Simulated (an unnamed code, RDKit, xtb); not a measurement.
**Isomers of C2H10AlNSi, a sample narrowed down**

Which of a sample of isomers of C2H10AlNSi is the most stable in the gas at 298.15 K, and what are its properties? The sample is small against all isomers, and the most stable one of this formula need not be in it.

The funnel: GFN2-xTB relaxations, single points with a density functional, relaxations at r2SCAN-D4/def2-SVP, harmonic vibrations (at GFN2-xTB), and a last energy at a higher level. All values are calculated.

1 further run of the same task is left out (set aside as unsound or not needed).

## (1) Drawing up candidates

Isomers were taken from a list of plausible structures; this is a sample, not all of them. That gives 4 candidates.

```
label                       SMILES     spin
 c030  [CH3][Al]([NH2])[CH2][SiH3]  singlet
 c160       N[CH2][AlH][CH2][SiH3]  singlet
 c175      [CH3][Al]([SiH3])[CH2]N  singlet
 c768    [CH3][AlH][C@@H](N)[SiH3]  singlet
```

Candidates are built by distance geometry, with a force field where one applies, in up to four conformers (letters a to d).

## (2) First filter: tight binding

All 16 starts are relaxed the same way. One of them, c160b (taken from a list of positional isomers, embedded by distance geometry and UFF), in full:

start.xyz

```xyz
15
c160b
C     -0.237582     0.701514     0.607950
C     -1.430590    -2.513040     0.032943
Al    -1.725067    -0.544302     0.211828
N      0.763795     0.590514    -0.481824
Si    -0.254668    -2.845857    -1.351796
H      1.625408     1.224816    -0.172824
H      0.405217     1.056512    -1.306088
H     -0.631238     1.749338     0.696415
H      0.209331     0.396031     1.556403
H     -3.206711     0.016875     0.021047
H     -1.022798    -2.893976     1.010669
H     -2.445895    -3.001288    -0.194472
H     -0.775616    -2.312866    -2.601717
H     -0.040919    -4.318001    -1.499185
H      1.080134    -2.210492    -1.077234
```

Run with:

```sh
xtb start.xyz --gfn 2 --opt
```

The log of the run, shortened:

```text
* xtb version 6.7.1
[...]
          :  # basis functions                  42          :
[...]
          :  # electrons                        30          :
[...]
          :  Hamiltonian                  GFN2-xTB          :
[...]
          :  net charge                          0          :
          :  unpaired electrons                  0          :
[...]
   *** convergence criteria satisfied after 14 iterations ***
[...]
   *** GEOMETRY OPTIMIZATION CONVERGED AFTER 45 ITERATIONS ***
[...]
   *** convergence criteria satisfied after 3 iterations ***
[...]
         ::                     SUMMARY                     ::
         :::::::::::::::::::::::::::::::::::::::::::::::::::::
         :: total energy             -15.053637748693 Eh    ::
         :: gradient norm              0.000746070895 Eh/a0 ::
         :: HOMO-LUMO gap              4.494614114932 eV    ::
         ::.................................................::
         :: SCC energy               -15.226102253249 Eh    ::
         :: -> isotropic ES            0.046205708285 Eh    ::
         :: -> anisotropic ES          0.010144165651 Eh    ::
         :: -> anisotropic XC          0.007319033835 Eh    ::
         :: -> dispersion             -0.009400231399 Eh    ::
         :: repulsion energy           0.172464504556 Eh    ::
         :: add. restraining           0.000000000000 Eh    ::
         :: total charge               0.000000000000 e     ::
         :::::::::::::::::::::::::::::::::::::::::::::::::::::
[...]
        15        2.0000           -0.3514054              -9.5622 (HOMO)
        16                         -0.1862314              -5.0676 (LUMO)
[...]
     #   Z          covCN         q      C6AA      α(0)
     1   6 C        3.584    -0.136    23.891     7.091
     2   6 C        3.559    -0.253    26.739     7.543
     3  13 Al       3.384     0.287    95.199    19.882
     4   7 N        3.380    -0.260    26.739     7.680
     5  14 Si       3.692     0.454    98.356    18.996
     6   1 H        0.860     0.154     1.375     1.837
     7   1 H        0.861     0.174     1.251     1.752
     8   1 H        0.924     0.011     2.870     2.649
     9   1 H        0.924     0.029     2.605     2.524
    10   1 H        0.881    -0.172     8.961     4.686
    11   1 H        0.924     0.033     2.550     2.497
    12   1 H        0.924     0.029     2.603     2.523
    13   1 H        0.917    -0.122     6.388     3.953
    14   1 H        0.916    -0.112     5.987     3.827
[...]
     #   Z sym  total        # sym  WBO       # sym  WBO       # sym  WBO
 ---------------------------------------------------------------------------
     1   6 C    3.743 --     8 H    0.961     9 H    0.944     4 N    0.924
                             3 Al   0.833
     2   6 C    3.916 --     3 Al   0.988    12 H    0.924    11 H    0.921
                             5 Si   0.899
     3  13 Al   3.567 --     2 C    0.988    10 H    0.866     1 C    0.833
                             4 N    0.526
     4   7 N    3.373 --     6 H    0.950     7 H    0.941     1 C    0.924
                             3 Al   0.526
     5  14 Si   3.666 --     2 C    0.899    14 H    0.891    15 H    0.888
                            13 H    0.886
     6   1 H    0.976 --     4 N    0.950
     7   1 H    0.970 --     4 N    0.941
     8   1 H    0.999 --     1 C    0.961
[...]
molecular dipole:
                 x           y           z       tot (Debye)
 q only:        0.442       0.266      -0.217
   full:        0.629       0.609      -0.247       2.313
molecular quadrupole (traceless):
[...]
          | TOTAL ENERGY              -15.053637748693 Eh   |
          | GRADIENT NORM               0.000746070895 Eh/α |
          | HOMO-LUMO GAP               4.494614114932 eV   |
           -------------------------------------------------
[...]
```

## (3) The minima found

16 of the 16 relaxations converged; 2 ended on a minimum already found. 14 distinct structures remain:

```
label  start                     SMILES after     spin  energy (kcal/mol)           note
c030c  drawn      [CH3][Al]([NH2])[CH2][SiH3]  singlet                0.0               
c030a  drawn      [CH3][Al]([NH2])[CH2][SiH3]  singlet                0.2               
c030d  drawn      [CH3][Al]([NH2])[CH2][SiH3]  singlet                0.2               
c030b  drawn      [CH3][Al]([NH2])[CH2][SiH3]  singlet                2.6               
c768d  drawn    [CH3][AlH]1[NH2][CH]1[SiH3] ‡  singlet               17.4  bonds changed
c160b  drawn   [SiH3][CH2][AlH]1[CH2][NH2]1 ‡  singlet               19.6  bonds changed
c160d  drawn   [SiH3][CH2][AlH]1[CH2][NH2]1 ‡  singlet               19.8  bonds changed
c160a  drawn   [SiH3][CH2][AlH]1[CH2][NH2]1 ‡  singlet               19.9  bonds changed
c175a  drawn  [CH3][Al]1([SiH3])[CH2][NH2]1 ‡  singlet               27.6  bonds changed
c768b  drawn        [CH3][AlH][C@@H](N)[SiH3]  singlet               27.7               
c768c  drawn        [CH3][AlH][C@@H](N)[SiH3]  singlet               29.2               
c768a  drawn        [CH3][AlH][C@@H](N)[SiH3]  singlet               29.2               
c175b  drawn          [CH3][Al]([SiH3])[CH2]N  singlet               35.9               
c175c  drawn          [CH3][Al]([SiH3])[CH2]N  singlet               37.4
```

‡ marks the bonded skeleton alone, with all bonds drawn single: no Lewis structure was assigned that passes a check against the bond lengths.

## (4) Screening with a density functional

A choice of the minima (the low ones first, few conformers of a pattern, up to a cap) and the lowest that fell apart get a single point at r2SCAN-D4/def2-SVP on the tight-binding geometry, and one at HF/STO-3G for comparison. The lowest singlets are also tried as triplets at the same geometry (label ending in t). Within 40 kcal/mol but not screened, among others: c030d, c030b, c160a, c768a. The first, c030c:

input.yaml

```yaml
crystal:
  periodic: [false, false, false]
  atoms:
    - {symbol: C, position_ang: [1.439405, 1.298639, 0.902565]}
    - {symbol: C, position_ang: [-1.033672, -0.397249, -0.930232]}
    - {symbol: Al, position_ang: [0.005778, 1.254028, -0.480409]}
    - {symbol: "N", position_ang: [-0.388713, 2.758380, -1.350744]}
    - {symbol: Si, position_ang: [-0.496937, -2.014466, -0.097313]}
    - {symbol: H, position_ang: [2.350030, 1.773646, 0.524898]}
    - {symbol: H, position_ang: [1.716960, 0.303527, 1.260819]}
    - {symbol: H, position_ang: [1.137258, 1.879375, 1.779362]}
    - {symbol: H, position_ang: [0.064087, 3.650936, -1.192119]}
    - {symbol: H, position_ang: [-1.092952, 2.889768, -2.066229]}
    - {symbol: H, position_ang: [-1.007870, -0.534147, -2.018676]}
    - {symbol: H, position_ang: [-2.088748, -0.214886, -0.689666]}
    - {symbol: H, position_ang: [-1.348304, -3.129593, -0.541104]}
    - {symbol: H, position_ang: [0.892084, -2.339790, -0.448529]}
    - {symbol: H, position_ang: [-0.615445, -1.909197, 1.362747]}
basis:
  gaussian:
    orbitals: def2-SVP
scf:
  lower_state_search: off
hamiltonian:
  xc: {name: r2SCAN}
  dispersion: d4
output: {orbitals: {seedname: orbitals}}
```

Run with:

```sh
dft run input.yaml --threads 2 --pin off --max-ram 5220MiB --events-out events.jsonl --progress --plain --runs-dir runs
```

The log of the run, shortened:

```text
Warning: RAYON_NUM_THREADS=2 ignored (pool sized by the plan → 2); use --threads N
Functional definition: r2SCAN
  name "r2SCAN"
[...]
1457 factors; their error is unknown
[...]
mean field -18192.07355002 eV, -668.5463719328 hartree, gradient 5.9e-6 eV, S^2 0.000000; 0 other end points of the search recorded, 0 dependent functions left out
reference -18192.07356323 eV, -668.5463724184 hartree; 28, 28 occupied and 100, 100 virtual orbitals, 1457 factors
Total energy: -18192.15360287 eV, -668.5493138209 hartree
Checks for a lower state left out: stability, starts, cluster_reference, orbital_swaps, neighbouring_geometries, increment
```

Run time: 5.1 s. Hardware: 2 threads of AMD EPYC (Zen 3), shared host.

Relative energies in kcal/mol, each column from its lowest structure that stays in one piece:

```
 label                           SMILES     spin  GFN2-xTB  HF/STO-3G  r2SCAN-D4/def2-SVP
 c030a      [CH3][Al]([NH2])[CH2][SiH3]  singlet       0.2        0.0                 0.0
 c030c      [CH3][Al]([NH2])[CH2][SiH3]  singlet       0.0        0.5                 0.8
 c175a  [CH3][Al]1([SiH3])[CH2][NH2]1 ‡  singlet      27.6       34.7                36.4
 c160b   [SiH3][CH2][AlH]1[CH2][NH2]1 ‡  singlet      19.6       37.8                36.5
 c160d   [SiH3][CH2][AlH]1[CH2][NH2]1 ‡  singlet      19.8       39.2                38.7
 c768d    [CH3][AlH]1[NH2][CH]1[SiH3] ‡  singlet      17.4       40.0                39.4
 c175c          [CH3][Al]([SiH3])[CH2]N  singlet      37.4       43.0                49.8
 c175b          [CH3][Al]([SiH3])[CH2]N  singlet      35.9       45.8                50.3
 c768c        [CH3][AlH][C@@H](N)[SiH3]  singlet      29.2       48.2                52.8
 c768b        [CH3][AlH][C@@H](N)[SiH3]  singlet      27.7       50.6                53.0
c030at      [CH3][Al]([NH2])[CH2][SiH3]  triplet         –          –               121.2
c175at  [CH3][Al]1([SiH3])[CH2][NH2]1 ‡  triplet         –          –               144.5
```

‡ marks the bonded skeleton alone, with all bonds drawn single: no Lewis structure was assigned that passes a check against the bond lengths.

Measured from c030a, GFN2-xTB misplaces c768b by 26 kcal/mol against r2SCAN-D4/def2-SVP, so minima dropped on its energies alone could hide the lowest isomer.

## (5) Relaxing the best candidates

3 candidates are relaxed at r2SCAN-D4/def2-SVP (chosen among the lowest in one piece, one conformer a pattern). The first, c030a:

input.yaml

```yaml
basis:
  gaussian: {orbitals: def2-SVP}
crystal:
  periodic: [false, false, false]
  atoms:
    - {symbol: C, position_ang: [-2.157521, -1.156553, -1.245155]}
    - {symbol: C, position_ang: [0.992952, 0.133626, -0.475194]}
    - {symbol: Al, position_ang: [-0.517309, -0.147388, -1.754145]}
    - {symbol: N, position_ang: [-0.384875, 0.560774, -3.383527]}
    - {symbol: Si, position_ang: [0.647999, 1.387423, 0.907576]}
    - {symbol: H, position_ang: [-3.044069, -0.515666, -1.230035]}
    - {symbol: H, position_ang: [-2.376482, -1.962572, -1.952873]}
    - {symbol: H, position_ang: [-2.078770, -1.611741, -0.253298]}
    - {symbol: H, position_ang: [-1.089615, 0.501568, -4.109131]}
    - {symbol: H, position_ang: [0.378190, 1.125411, -3.736962]}
    - {symbol: H, position_ang: [1.869583, 0.475118, -1.039744]}
    - {symbol: H, position_ang: [1.284480, -0.812650, -0.003723]}
    - {symbol: H, position_ang: [0.250119, 2.680246, 0.334325]}
    - {symbol: H, position_ang: [1.848030, 1.600094, 1.731763]}
    - {symbol: H, position_ang: [-0.425980, 0.910817, 1.786998]}
hamiltonian: {xc: r2scan, dispersion: d4}
scf: {lower_state_search: "off"}
relax: {f_tol: 0.006}
```

Run with:

```sh
dft run input.yaml --threads 2 --pin off --max-ram 5220MiB --events-out events.jsonl --progress --plain --runs-dir runs
```

The log of the run, shortened:

```text
Warning: RAYON_NUM_THREADS=2 ignored (pool sized by the plan → 2); use --threads N
[...]
[... 2 set-up lines as earlier in the session ...]
[...]
1457 factors; their error is unknown
[...]
mean field -18192.10653302 eV, -668.5475840360 hartree, gradient 6.1e-6 eV, S^2 0.000000; 0 other end points of the search recorded, 0 dependent functions left out
[...]
reference -18192.10654625 eV, -668.5475845221 hartree; 28, 28 occupied and 100, 100 virtual orbitals, 1457 factors
relax step   1: F+E_penalty+E_count = -18192.18627364 eV  Δ(F+E_penalty+E_count) = +0.000e0 eV  max|allowed force component| = 7.402e-1 eV/Å  Δτ_max = 0.0000 Å  (17 SCF iters, accepted)
[...]
relax step   8: F+E_penalty+E_count = -18192.25484157 eV  Δ(F+E_penalty+E_count) = -9.629e-4 eV  max|allowed force component| = 1.318e-1 eV/Å  Δτ_max = 0.1030 Å  (18 SCF iters, accepted)
[...]
Atom 6 at    -2.788351    -1.305513    -2.027891 Å, force    -0.000044    -0.001336    -0.001353 eV/Å
Atom 7 at    -1.887732    -2.028264    -0.675511 Å, force     0.000505    -0.002821     0.000734 eV/Å
Atom 8 at    -1.028225     0.316805    -4.149336 Å, force     0.003070     0.000201     0.002485 eV/Å
Atom 9 at     0.480336     0.912134    -3.816512 Å, force     0.000286    -0.000791     0.001702 eV/Å
Atom 10 at     1.875082     0.597571    -1.056496 Å, force     0.000160     0.000077     0.000473 eV/Å
Atom 11 at     1.320522    -0.758097    -0.048903 Å, force     0.000440     0.000383     0.000432 eV/Å
Atom 12 at     0.110909     2.691974     0.329471 Å, force     0.000579    -0.001261     0.000617 eV/Å
Atom 13 at     1.695972     1.638742     1.815138 Å, force    -0.000688    -0.000018    -0.000803 eV/Å
Atom 14 at    -0.572897     0.819808     1.689367 Å, force     0.000555     0.000979    -0.000878 eV/Å
Dipole moment:     0.058554    -0.106645    -0.363512 e Å
Checks for a lower state left out: stability, starts, cluster_reference, orbital_swaps, neighbouring_geometries, increment
```

It took 3.1 min on 2 threads of AMD EPYC (Zen 3), shared host.

Energy change by step (eV): 0.0000, -0.0570, -0.0642, -0.0651, -0.0657, -0.0669, -0.0676, -0.0686, -0.0696, -0.0709, -0.0714, -0.0733, -0.0743, -0.0682, -0.0748, -0.0748, -0.0757, -0.0760, -0.0762, -0.0763, -0.0764, -0.0765, -0.0765, -0.0765, -0.0765, -0.0766, -0.0766, -0.0766, -0.0766.

After the run. Bond lengths: C1–Al3 1.954 Å, C2–Al3 1.961 Å, Al3–N4 1.779 Å, C2–Si5 1.873 Å, C1–H6 1.105 Å, C1–H7 1.102 Å, C1–H8 1.104 Å, N4–H9 1.016 Å, N4–H10 1.016 Å, C2–H11 1.105 Å, C2–H12 1.107 Å, Si5–H13 1.499 Å, Si5–H14 1.498 Å, Si5–H15 1.498 Å. Some angles: C1–Al3–C2 122.1°, C1–Al3–N4 119.8°, C2–Al3–N4 118.1°, Al3–C2–Si5 114.0°, Al3–C1–H6 110.7°, Al3–C1–H7 113.3°, Al3–C1–H8 111.9°, Al3–C2–H11 110.4°, Al3–C2–H12 109.0°, Si5–C2–H11 108.9°.

## (6) The relaxed candidates

```
label     spin  r2SCAN-D4/def2-SVP (kcal/mol)  r2SCAN-D4/def2-SVP, relaxed (kcal/mol)     time
c030a  singlet                            0.0                                     0.0  3.1 min
c175a  singlet                           36.4                                    33.5  1.9 min
c160b  singlet                           36.5                                    33.6  1.9 min
```

c030a: Bond lengths: C1–Al3 1.954 Å, C2–Al3 1.961 Å, Al3–N4 1.779 Å, C2–Si5 1.873 Å, C1–H6 1.105 Å, C1–H7 1.102 Å, C1–H8 1.104 Å, N4–H9 1.016 Å, N4–H10 1.016 Å, C2–H11 1.105 Å, C2–H12 1.107 Å, Si5–H13 1.499 Å, Si5–H14 1.498 Å, Si5–H15 1.498 Å. Some angles: C1–Al3–C2 122.1°, C1–Al3–N4 119.8°, C2–Al3–N4 118.1°, Al3–C2–Si5 114.0°, Al3–C1–H6 110.7°, Al3–C1–H7 113.3°, Al3–C1–H8 111.9°, Al3–C2–H11 110.4°, Al3–C2–H12 109.0°, Si5–C2–H11 108.9°.

c175a: Bond lengths: C1–Al3 1.964 Å, C2–Al3 1.968 Å, C2–N4 1.529 Å, Al3–N4 2.026 Å, Al3–Si5 2.455 Å, C1–H6 1.104 Å, C1–H7 1.104 Å, C1–H8 1.104 Å, Si5–H9 1.502 Å, Si5–H10 1.506 Å, Si5–H11 1.503 Å, C2–H12 1.098 Å, C2–H13 1.099 Å, N4–H14 1.020 Å, N4–H15 1.020 Å. Some angles: C1–Al3–C2 119.6°, C1–Al3–N4 112.5°, C1–Al3–Si5 125.0°, C2–Al3–N4 45.0°, C2–Al3–Si5 115.3°, N4–Al3–Si5 107.5°, Al3–C2–N4 69.5°, C2–N4–Al3 65.5°, Al3–C1–H6 112.3°, Al3–C1–H7 111.5°.

c160b: Bond lengths: C1–Al3 1.961 Å, C2–Al3 1.974 Å, C1–N4 1.531 Å, Al3–N4 2.023 Å, C2–Si5 1.864 Å, N4–H6 1.021 Å, N4–H7 1.020 Å, C1–H8 1.098 Å, C1–H9 1.098 Å, Al3–H10 1.592 Å, C2–H11 1.106 Å, C2–H12 1.105 Å, Si5–H13 1.500 Å, Si5–H14 1.498 Å, Si5–H15 1.504 Å. Some angles: C1–Al3–C2 118.4°, C1–Al3–N4 45.2°, C2–Al3–N4 112.1°, Al3–C1–N4 69.6°, Al3–C2–Si5 113.7°, C1–N4–Al3 65.3°, C1–Al3–H10 118.6°, C2–Al3–H10 122.9°, N4–Al3–H10 109.6°, Al3–C1–H8 124.6°.

## (7) Harmonic analysis of the finalists

The lowest few in one piece go on as finalists. In this search the thermal terms come from GFN2-xTB at its own nearest minimum. The first, c030a:

start.xyz

```xyz
15
c030a
C     -2.105482    -1.077660    -1.192874
C      1.000943     0.195128    -0.512399
Al    -0.473818    -0.161958    -1.755048
N     -0.319097     0.419668    -3.429027
Si     0.558951     1.370295     0.876897
H     -2.670382    -0.462126    -0.470001
H     -2.788351    -1.305513    -2.027891
H     -1.887732    -2.028264    -0.675511
H     -1.028225     0.316805    -4.149336
H      0.480336     0.912134    -3.816512
H      1.875082     0.597571    -1.056496
H      1.320522    -0.758097    -0.048903
H      0.110909     2.691974     0.329471
H      1.695972     1.638742     1.815138
H     -0.572897     0.819808     1.689367
```

Run with:

```sh
xtb start.xyz --gfn 2 --ohess tight
```

The log of the run, shortened:

```text
* xtb version 6.7.1
[...]
          :  # basis functions                  42          :
[...]
          :  # electrons                        30          :
[...]
          :  Hamiltonian                  GFN2-xTB          :
[...]
          :  net charge                          0          :
          :  unpaired electrons                  0          :
[...]
   *** convergence criteria satisfied after 14 iterations ***
[...]
   *** GEOMETRY OPTIMIZATION CONVERGED AFTER 44 ITERATIONS ***
[...]
   *** convergence criteria satisfied after 3 iterations ***
[...]
         ::                     SUMMARY                     ::
         :::::::::::::::::::::::::::::::::::::::::::::::::::::
         :: total energy             -15.084465376949 Eh    ::
         :: gradient norm              0.000131783883 Eh/a0 ::
         :: HOMO-LUMO gap              4.206476035581 eV    ::
         ::.................................................::
         :: SCC energy               -15.275416021117 Eh    ::
         :: -> isotropic ES            0.053129966637 Eh    ::
         :: -> anisotropic ES          0.007486123345 Eh    ::
         :: -> anisotropic XC          0.004334754271 Eh    ::
         :: -> dispersion             -0.008346962779 Eh    ::
         :: repulsion energy           0.190950644168 Eh    ::
         :: add. restraining           0.000000000000 Eh    ::
         :: total charge               0.000000000000 e     ::
         :::::::::::::::::::::::::::::::::::::::::::::::::::::
[...]
        15        2.0000           -0.3550032              -9.6601 (HOMO)
        16                         -0.2004180              -5.4537 (LUMO)
[...]
molecular dipole:
                 x           y           z       tot (Debye)
 q only:       -0.023       0.003      -0.275
   full:       -0.043      -0.139      -0.473       1.259
molecular quadrupole (traceless):
[...]
          | TOTAL ENERGY              -15.084465376948 Eh   |
          | TOTAL ENTHALPY            -14.966251275626 Eh   |
          | TOTAL FREE ENERGY         -15.014307768810 Eh   |
          | GRADIENT NORM               0.000131800113 Eh/α |
[...]
```

## (8) Thermal terms of the finalists

As xtb prints them, at 298.15 K, with its own treatment of low modes:

```
label                           SMILES     spin  lowest mode (cm⁻¹)  zero-point (kcal/mol)  G − E (kcal/mol)
c030a      [CH3][Al]([NH2])[CH2][SiH3]  singlet                 19i                   66.7              44.0
c175a  [CH3][Al]1([SiH3])[CH2][NH2]1 ‡  singlet                 31i                   67.9              46.3
c160b   [SiH3][CH2][AlH]1[CH2][NH2]1 ‡  singlet                  42                   66.8              45.4
```

‡ marks the bonded skeleton alone, with all bonds drawn single: no Lewis structure was assigned that passes a check against the bond lengths.

c030a, c175a keep an imaginary mode, a small one that points to a nearly free motion; the harmonic terms are rough for it.

[end of part 1 of 2]
